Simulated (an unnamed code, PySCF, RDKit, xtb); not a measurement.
# Isomers of C2H5AlF2, a sample narrowed down, part 2 of 2

A sample of isomers of C2H5AlF2 is drawn. Aim: find which of them has the lowest free energy at 298.15 K, then its properties. The sample is small against all isomers, and the most stable one of this formula need not be in it.

xtb, the unnamed code and PySCF; isolated molecules. The steps go on from the part before.

### Step 12. c953a at CCSD(T)/def2-SVP

File input.yaml:

```yaml
crystal:
  periodic: [false, false, false]
  atoms:
    - {symbol: C, position_ang: [0.223195, -1.566375, -1.442322]}
    - {symbol: C, position_ang: [-1.136647, 0.005857, 1.186783]}
    - {symbol: Al, position_ang: [-1.349331, -0.745612, -0.641833]}
    - {symbol: F, position_ang: [-1.722134, -1.497980, 1.090452]}
    - {symbol: F, position_ang: [-0.002255, -0.114483, 1.868484]}
    - {symbol: H, position_ang: [1.035409, -1.695837, -0.707900]}
    - {symbol: H, position_ang: [0.623763, -0.955500, -2.270125]}
    - {symbol: H, position_ang: [0.000559, -2.559807, -1.868509]}
    - {symbol: H, position_ang: [-2.714436, -0.408496, -1.373553]}
    - {symbol: H, position_ang: [-1.898309, 0.465634, 1.839589]}
basis:
  gaussian: {orbitals: def2-SVP}
magnetization: {spin_polarized: false, initial_magnetization: 0}
correlation: {method: ccsd_t, frozen_orbitals: {C: 1, H: 0, F: 1, Al: 5}}
```

Started as:

```
$ dft run input.yaml --threads 2 --pin off --max-ram 5220MiB --events-out events.jsonl --progress --plain --runs-dir runs
```

The log of the run, shortened:

```text
Warning: RAYON_NUM_THREADS=2 ignored (pool sized by the plan → 2); use --threads N
Functional definition: HF
  name "HF"
[...]
968 factors; integrals over basis functions are off by at most 9.9e-4 eV
[...]
mean field -14125.95594845 eV, -519.1193061886 hartree, gradient 7.4e-7 eV, S^2 0.000000; 0 other end points of the search recorded, 0 dependent functions left out
9 core orbitals not correlated: weight in the atoms' cores, before any rotation towards them, 1.000 or more for the frozen orbitals, at most 0.000 for the correlated occupied ones
reference -14125.95594845 eV, -519.1193061886 hartree; 15, 15 occupied and 75, 75 virtual orbitals, 968 factors
second order -19.46099337 eV of doubles, -0.00000000 eV of singles
cycle   1  -19.95144833 eV  change   -4.9e-1 eV  update   1.1e-1
[...]
cycle  10  -20.60533542 eV  change   -9.5e-7 eV  update   1.4e-5
perturbative correction -0.48723407 eV, -0.0179055219 hartree
Total energy: -14147.04851794 eV, -519.8944438206 hartree
```

It took 12 s on 2 threads of Intel Xeon at 2.70GHz, shared host; peak memory 0.42 GiB.

### Step 13. Putting it together

Energies in kcal/mol from c725a; G adds the thermal terms to the CCSD(T)/def2-SVP + MP2/def2-TZVPP - MP2/def2-SVP energy. The columns left of the relaxed level are at the tight-binding geometries.

```csv
label,SMILES,spin,GFN2-xTB,HF/STO-3G,r2SCAN-D4/def2-SVP,"r2SCAN-D4/def2-SVP, relaxed",HF/def2-SVP,MP2/def2-SVP,CCSD(T)/def2-SVP + MP2/def2-TZVPP - MP2/def2-SVP,G,share at equilibrium,T1
c725a,[CH3][Al]([F])[CH2]F,singlet,0.0,0.0,0.0,0.0,0.0,0.0,0.0,0.0,100.0 %,0.012
c953a,[CH3][AlH]1[F][CH]1[F] ‡,singlet,51.4,32.0,54.6,53.1,60.0,59.3,60.3,59.1,< 0.1 %,0.014
c913b,[CH2]1[F][AlH]12[CH2][F]2 ‡,singlet,54.7,55.3,72.1,70.1,75.1,75.2,74.9,75.1,< 0.1 %,0.014
```

‡ marks the bonded skeleton alone, with all bonds drawn single: no Lewis structure was assigned that passes a check against the bond lengths.

Lowest found: c725a, `[CH3][Al]([F])[CH2]F`, a singlet of point group C1. Bond lengths: C1–Al3 1.936 Å, C2–Al3 1.975 Å, Al3–F4 1.673 Å, C2–F5 1.404 Å, C1–H6 1.104 Å, C1–H7 1.102 Å, C1–H8 1.103 Å, C2–H9 1.108 Å, C2–H10 1.108 Å. Some angles: C1–Al3–C2 124.6°, C1–Al3–F4 120.1°, C2–Al3–F4 115.3°, Al3–C2–F5 108.6°, Al3–C1–H6 111.3°, Al3–C1–H7 111.5°, Al3–C1–H8 111.7°, Al3–C2–H9 113.1°, Al3–C2–H10 113.1°, F5–C2–H9 108.3°.

```xyz
10

C    -0.3384    0.7920    1.2009
C    -3.4522    0.0522   -0.1233
Al   -1.7008    0.9651   -0.1639
F    -1.4340    1.9395   -1.4977
F    -3.5260   -0.7221    1.0459
H     0.5797    0.3330    0.7947
H    -0.6833    0.1657    2.0392
H    -0.0410    1.7736    1.6077
H    -4.3092    0.7550   -0.1306
H    -3.6159   -0.6142   -0.9936
```

### Step 14. Density, orbitals and dipole (PBE0/def2-TZVPD)

File input.yaml:

```yaml
crystal:
  periodic: [false, false, false]
  atoms:
    - {symbol: C, position_ang: [-0.338395, 0.791972, 1.200936]}
    - {symbol: C, position_ang: [-3.452233, 0.052240, -0.123347]}
    - {symbol: Al, position_ang: [-1.700794, 0.965104, -0.163946]}
    - {symbol: F, position_ang: [-1.433980, 1.939508, -1.497674]}
    - {symbol: F, position_ang: [-3.525979, -0.722132, 1.045901]}
    - {symbol: H, position_ang: [0.579700, 0.332983, 0.794721]}
    - {symbol: H, position_ang: [-0.683341, 0.165663, 2.039237]}
    - {symbol: H, position_ang: [-0.040992, 1.773594, 1.607738]}
    - {symbol: H, position_ang: [-4.309199, 0.755002, -0.130631]}
    - {symbol: H, position_ang: [-3.615872, -0.614177, -0.993628]}
basis:
  gaussian:
    orbitals: def2-TZVPD
hamiltonian:
  xc: pbe0
total_charge: 0
output:
  forces: true
  orbitals: {seedname: orbitals}
```

Started as:

```
$ dft run input.yaml --threads 2 --pin off --max-ram 5220MiB --events-out events.jsonl --progress --plain --runs-dir runs
```

The log of the run, shortened:

```text
Warning: RAYON_NUM_THREADS=2 ignored (pool sized by the plan → 2); use --threads N
Functional definition: PBE0
  name "PBE0"
[...]
1291 factors; their error is unknown
[...]
mean field -14180.82570412 eV, -521.1357325175 hartree, gradient 5.1e-5 eV, S^2 0.000000; 0 other end points of the search recorded, 0 dependent functions left out
[...]
reference -14180.82575166 eV, -521.1357342645 hartree; 24, 24 occupied and 218, 218 virtual orbitals, 1291 factors
[...]
Atom 5 at     0.579700     0.332983     0.794721 Å, force    -0.254592     0.121911     0.092318 eV/Å
Atom 6 at    -0.683341     0.165663     2.039237 Å, force     0.080169     0.174423    -0.240178 eV/Å
Atom 7 at    -0.040992     1.773594     1.607738 Å, force    -0.096592    -0.256878    -0.121319 eV/Å
Atom 8 at    -4.309199     0.755002    -0.130631 Å, force     0.269319    -0.240377     0.081636 eV/Å
Atom 9 at    -3.615872    -0.614177    -0.993628 Å, force     0.070349     0.153061     0.329313 eV/Å
Dipole moment:     0.044364    -0.014185     0.058006 e Å
```

It took 9.3 s on 2 threads of Intel Xeon at 2.70GHz, shared host; peak memory 0.67 GiB.

### Step 15. Frequencies after a tight-binding relaxation (GFN2-xTB)

File start.xyz:

```xyz
10
c725a
C     -0.338395     0.791972     1.200936
C     -3.452233     0.052240    -0.123347
Al    -1.700794     0.965104    -0.163946
F     -1.433980     1.939508    -1.497674
F     -3.525979    -0.722132     1.045901
H      0.579700     0.332983     0.794721
H     -0.683341     0.165663     2.039237
H     -0.040992     1.773594     1.607738
H     -4.309199     0.755002    -0.130631
H     -3.615872    -0.614177    -0.993628
```

Started as:

```
$ xtb start.xyz --gfn 2 --ohess tight
```

The log of the run, shortened:

```text
[...]
         ::                     SUMMARY                     ::
         :::::::::::::::::::::::::::::::::::::::::::::::::::::
         :: total energy             -17.419694356693 Eh    ::
         :: gradient norm              0.000194690009 Eh/a0 ::
         :: HOMO-LUMO gap              3.967691228098 eV    ::
         ::.................................................::
         :: SCC energy               -17.537995529752 Eh    ::
         :: -> isotropic ES            0.053071869070 Eh    ::
         :: -> anisotropic ES          0.000243472052 Eh    ::
         :: -> anisotropic XC         -0.004673989071 Eh    ::
         :: -> dispersion             -0.003812621799 Eh    ::
         :: repulsion energy           0.118301173059 Eh    ::
         :: add. restraining           0.000000000000 Eh    ::
         :: total charge              -0.000000000000 e     ::
         :::::::::::::::::::::::::::::::::::::::::::::::::::::
[...]
          | TOTAL ENERGY              -17.419694356693 Eh   |
          | TOTAL ENTHALPY            -17.347114010886 Eh   |
          | TOTAL FREE ENERGY         -17.389629936243 Eh   |
          | GRADIENT NORM               0.000194797774 Eh/α |
[...]
```

### Step 16. Electronic excitations (TD-PBE0/def2-SVPD)

An in-house driver calls PySCF's response routines at TD-PBE0/def2-SVPD; it has no typed input.

The log of the run:

```text
coarse grid: 9072 points
cycle   1  E = -520.5677663193  dE =  6.880e-02  |g| = 7.124e-01  |ddm| = 3.329e+00
cycle   2  E = -520.4408641736  dE =  1.269e-01  |g| = 1.136e+00  |ddm| = 1.361e+00
cycle   3  E = -520.6640242748  dE = -2.232e-01  |g| = 9.683e-02  |ddm| = 7.679e-01
cycle   4  E = -520.6658982382  dE = -1.874e-03  |g| = 3.490e-02  |ddm| = 1.175e-01
cycle   5  E = -520.6661718717  dE = -2.736e-04  |g| = 6.999e-03  |ddm| = 3.255e-02
cycle   6  E = -520.6661797834  dE = -7.912e-06  |g| = 3.502e-03  |ddm| = 7.397e-03
cycle   7  E = -520.6661820018  dE = -2.218e-06  |g| = 3.649e-04  |ddm| = 2.636e-03
final grid: 84376 points
cycle   8  E = -520.7369973606  dE = -1.735e-05  |g| = 7.251e-03  |ddm| = 3.376e-02
cycle   9  E = -520.7369895886  dE =  7.772e-06  |g| = 9.643e-03  |ddm| = 1.432e-02
cycle  10  E = -520.7370095424  dE = -1.995e-05  |g| = 9.415e-04  |ddm| = 7.662e-03
cycle  11  E = -520.7370097002  dE = -1.578e-07  |g| = 1.558e-04  |ddm| = 8.088e-04
cycle  12  E = -520.7370097047  dE = -4.472e-09  |g| = 3.046e-05  |ddm| = 1.425e-04
cycle  13  E = -520.7370097048  dE = -1.760e-10  |g| = 1.746e-05  |ddm| = 4.900e-05
converged SCF energy = -520.7370097048

Static polarisability (au): isotropic 50.034, principal 43.321 48.557 58.224

Singlet excitations
state   eV       nm        f      main configurations
  1   5.8172    213.1   0.00100   H->L 0.99
  2   6.5152    190.3   0.13839   H->L+1 0.98
  3   7.0729    175.3   0.01323   H->L+2 0.96
  4   7.6165    162.8   0.05500   H-1->L 0.98
  5   7.8991    157.0   0.04954   H-1->L+1 0.65, H->L+3 0.28
  6   8.0228    154.5   0.02301   H-2->L 0.94
  7   8.1903    151.4   0.02459   H->L+3 0.65, H-1->L+1 0.31
  8   8.2874    149.6   0.01856   H-2->L+1 0.95

Triplet excitations (Tamm-Dancoff, eV): 5.4594 5.9492 6.4883
```

The roots found:

```csv
excited state,energy (eV),strength
1,5.817,0.0010
2,6.515,0.1384
3,7.073,0.0132
4,7.617,0.0550
5,7.899,0.0495
6,8.023,0.0230
7,8.190,0.0246
8,8.287,0.0186
```

### Step 17. NMR shieldings (GIAO PBE0/pcSseg-1)

An in-house driver calls PySCF's response routines at GIAO PBE0/pcSseg-1; it has no typed input.

The log of the run:

```text
coarse grid: 9072 points
cycle   1  E = -520.8209951061  dE =  1.100e-01  |g| = 7.792e-01  |ddm| = 2.659e+00
cycle   2  E = -520.6947300101  dE =  1.263e-01  |g| = 1.211e+00  |ddm| = 1.180e+00
cycle   3  E = -520.9267545128  dE = -2.320e-01  |g| = 1.043e-01  |ddm| = 7.347e-01
cycle   4  E = -520.9288108718  dE = -2.056e-03  |g| = 3.767e-02  |ddm| = 9.529e-02
cycle   5  E = -520.9290811358  dE = -2.703e-04  |g| = 7.618e-03  |ddm| = 2.449e-02
cycle   6  E = -520.9290907567  dE = -9.621e-06  |g| = 3.536e-03  |ddm| = 6.146e-03
cycle   7  E = -520.9290929860  dE = -2.229e-06  |g| = 4.192e-04  |ddm| = 1.998e-03
final grid: 84376 points
cycle   8  E = -520.9700867773  dE = -2.633e-05  |g| = 7.143e-03  |ddm| = 1.321e-02
cycle   9  E = -520.9700802948  dE =  6.483e-06  |g| = 9.273e-03  |ddm| = 1.022e-02
cycle  10  E = -520.9700986322  dE = -1.834e-05  |g| = 8.533e-04  |ddm| = 5.460e-03
cycle  11  E = -520.9700987368  dE = -1.046e-07  |g| = 2.210e-04  |ddm| = 5.796e-04
cycle  12  E = -520.9700987443  dE = -7.471e-09  |g| = 3.828e-05  |ddm| = 1.287e-04
cycle  13  E = -520.9700987445  dE = -2.278e-10  |g| = 1.813e-05  |ddm| = 3.793e-05
converged SCF energy = -520.9700987445

GIAO shielding tensors (ppm)
atom      isotropic    diamagn.    paramagn.     s11        s22        s33       span
  0 C      199.149     253.465     -54.316    195.083    199.396    202.969      7.886
  1 C      106.906     247.877    -140.971     54.652     79.885    186.181    131.528
  2 Al     355.795     795.082    -439.287    234.208    345.181    487.997    253.789
  3 F      312.000     470.469    -158.469    196.027    362.297    377.677    181.650
  4 F      491.523     472.631      18.892    447.585    477.985    548.999    101.414
  5 H       31.512      31.943      -0.431     27.256     27.989     39.292     12.036
  6 H       31.133      30.048       1.084     26.405     28.915     38.078     11.673
  7 H       31.506      29.229       2.277     27.183     27.993     39.342     12.159
  8 H       26.699      26.162       0.537     22.827     26.033     31.237      8.411
  9 H       26.701      28.356      -1.655     22.831     26.035     31.237      8.406
```

Isotropic shieldings, averaged over atoms that the bond graph makes equivalent (absolute, not shifts):

```csv
atoms,shielding (ppm)
C1,199.1
C2,106.9
Al3,355.8
F4,312.0
F5,491.5
"H6, H7, H8",31.38
"H9, H10",26.70
```

### Step 18. The cation at the same geometry (PBE0/def2-TZVPD)

File input.yaml:

```yaml
crystal:
  periodic: [false, false, false]
  atoms:
    - symbol: C
      position_ang: [-0.338395, 0.791972, 1.200936]
    - symbol: C
      position_ang: [-3.452233, 0.052240, -0.123347]
    - symbol: Al
      position_ang: [-1.700794, 0.965104, -0.163946]
    - symbol: F
      position_ang: [-1.433980, 1.939508, -1.497674]
    - symbol: F
      position_ang: [-3.525979, -0.722132, 1.045901]
    - symbol: H
      position_ang: [0.579700, 0.332983, 0.794721]
    - symbol: H
      position_ang: [-0.683341, 0.165663, 2.039237]
    - symbol: H
      position_ang: [-0.040992, 1.773594, 1.607738]
    - symbol: H
      position_ang: [-4.309199, 0.755002, -0.130631]
    - symbol: H
      position_ang: [-3.615872, -0.614177, -0.993628]
basis:
  gaussian:
    orbitals: def2-TZVPD
hamiltonian:
  xc: {name: PBE0}
magnetization:
  spin_polarized: true
  initial_magnetization: 1
total_charge: 1
```

Started as:

```
$ dft run input.yaml --threads 2 --pin off --max-ram 5220MiB --events-out events.jsonl --progress --plain --runs-dir runs
```

The log of the run, shortened:

```text
Warning: RAYON_NUM_THREADS=2 ignored (pool sized by the plan → 2); use --threads N
[... 2 set-up lines as earlier in the session ...]
[...]
1291 factors; their error is unknown
[...]
mean field -14170.75299430 eV, -520.7655672591 hartree, gradient 6.6e-5 eV, S^2 0.760935; 0 other end points of the search recorded, 0 dependent functions left out
reference -14170.75303643 eV, -520.7655688075 hartree; 24, 23 occupied and 218, 219 virtual orbitals, 1291 factors
Total energy: -14170.75303643 eV, -520.7655688075 hartree
```

Run time: 9.3 s. Hardware: 2 threads of Intel Xeon at 2.70GHz, shared host; peak memory 0.78 GiB.

Difference from the parent: 10.07 eV.

### Step 19. The anion at the same geometry (PBE0/def2-TZVPD)

Edit input.yaml of step 18 so:

```diff
@@ -24,9 +24,6 @@
 basis:
-  gaussian:
-    orbitals: def2-TZVPD
-hamiltonian:
-  xc: {name: PBE0}
-magnetization:
-  spin_polarized: true
-  initial_magnetization: 1
-total_charge: 1
+  gaussian: {orbitals: def2-TZVPD}
+total_charge: -1
+magnetization: {spin_polarized: true, initial_magnetization: 1}
+hamiltonian: {xc: {name: PBE0}}
+scf: {lower_state_search: "off"}
```

Started as:

```
$ dft run input.yaml --threads 2 --pin off --max-ram 5220MiB --events-out events.jsonl --progress --plain --runs-dir runs
```

The log of the run, shortened:

```text
Warning: RAYON_NUM_THREADS=2 ignored (pool sized by the plan → 2); use --threads N
[... 2 set-up lines as earlier in the session ...]
[...]
1291 factors; their error is unknown
[...]
mean field -14180.41155326 eV, -521.1205127543 hartree, gradient 1.8e-6 eV, S^2 0.750440; 0 other end points of the search recorded, 0 dependent functions left out
reference -14180.41159812 eV, -521.1205144026 hartree; 25, 24 occupied and 217, 218 virtual orbitals, 1291 factors
Total energy: -14180.41159812 eV, -521.1205144026 hartree
Checks for a lower state left out: stability, starts, cluster_reference, orbital_swaps, neighbouring_geometries, increment
```

Wall time 9.6 s (2 threads of Intel Xeon at 2.70GHz, shared host); peak memory 0.72 GiB.

Parent less the species with the added electron: -0.41 eV. The extra electron isn't bound at this geometry, so the number measures the basis, not the molecule.

### Step 20. The triplet at the same geometry (PBE0/def2-TZVPD)

Edit input.yaml of step 19 so:

```diff
@@ -25,5 +25,3 @@
   gaussian: {orbitals: def2-TZVPD}
-total_charge: -1
-magnetization: {spin_polarized: true, initial_magnetization: 1}
+magnetization: {spin_polarized: true, initial_magnetization: 2}
 hamiltonian: {xc: {name: PBE0}}
-scf: {lower_state_search: "off"}
```

Started as:

```
$ dft run input.yaml --threads 2 --pin off --max-ram 5220MiB --events-out events.jsonl --progress --plain --runs-dir runs
```

The log of the run, shortened:

```text
Warning: RAYON_NUM_THREADS=2 ignored (pool sized by the plan → 2); use --threads N
[... 2 set-up lines as earlier in the session ...]
[...]
1291 factors; their error is unknown
[...]
mean field -14175.40552564 eV, -520.9365446324 hartree, gradient 2.2e-5 eV, S^2 2.004095; 5 other end points of the search recorded, 0 dependent functions left out
reference -14175.40557316 eV, -520.9365463785 hartree; 25, 23 occupied and 217, 219 virtual orbitals, 1291 factors
Total energy: -14175.40557316 eV, -520.9365463785 hartree
```

Run time: 28 s. Hardware: 2 threads of Intel Xeon at 2.70GHz, shared host; peak memory 0.81 GiB.

It lies 5.42 eV above the singlet.

### Step 21. Summary of results

This closing draws on all 2 parts.

| quantity | value |
| --- | --- |
| lowest structure found | [CH3][Al]([F])[CH2]F, singlet, C1 |
| next finalist | [CH3][AlH]1[F][CH]1[F] ‡, singlet, 59.1 kcal/mol higher in G |
| share at equilibrium, among the finalists | 100.0 % |
| funnel | 4 starts, 4 minima at GFN2-xTB, 7 screening runs, 1 rescued, 3 relaxed, 3 ranked |
| harmonic wavenumbers, lowest and highest (r2SCAN-D4/def2-SVP) | 35 and 3143 cm⁻¹ |
| rotational constants, same geometry | 0.1717, 0.08266, 0.05698 cm⁻¹ |
| dipole moment (PBE0/def2-TZVPD) | 0.36 D |
| HOMO energy (PBE0/def2-TZVPD) | -7.93 eV |
| LUMO energy (PBE0/def2-TZVPD) | -0.66 eV |
| HOMO–LUMO gap (PBE0/def2-TZVPD) | 7.27 eV |
| lowest excitation (TD-PBE0/def2-SVPD) | 5.82 eV (f = 0.001) |
| strongest of the states computed, same level | 6.52 eV (f = 0.138) |
| lowest triplet excitation, same level, Tamm-Dancoff | 5.46 eV |
| vertical ionisation energy | 10.07 eV |
| vertical electron affinity | -0.41 eV (unbound: the value depends on the basis) |
| vertical triplet less singlet | +5.42 eV |

**Reading.** The search ends on `[CH3][Al]([F])[CH2]F`. The margin of 59.1 kcal/mol over the next finalist is beyond the usual error of the last level; it says nothing of structures that weren't ranked. GFN2-xTB, HF/STO-3G, r2SCAN-D4/def2-SVP, r2SCAN-D4/def2-SVP, relaxed, HF/def2-SVP and MP2/def2-SVP already put its bonding pattern lowest among the structures in one piece. The search is not exhaustive (a finite list of starts, one conformer a finalist), so a lower isomer can't be ruled out. Only 3 drawn patterns were tried, so whole families of isomers are missing, and the result ranks this sample alone. The lowest isomer need not be the one that is made and kept in a bottle, which depends on barriers.

‡ marks the bonded skeleton alone, with all bonds drawn single: no Lewis structure was assigned that passes a check against the bond lengths.
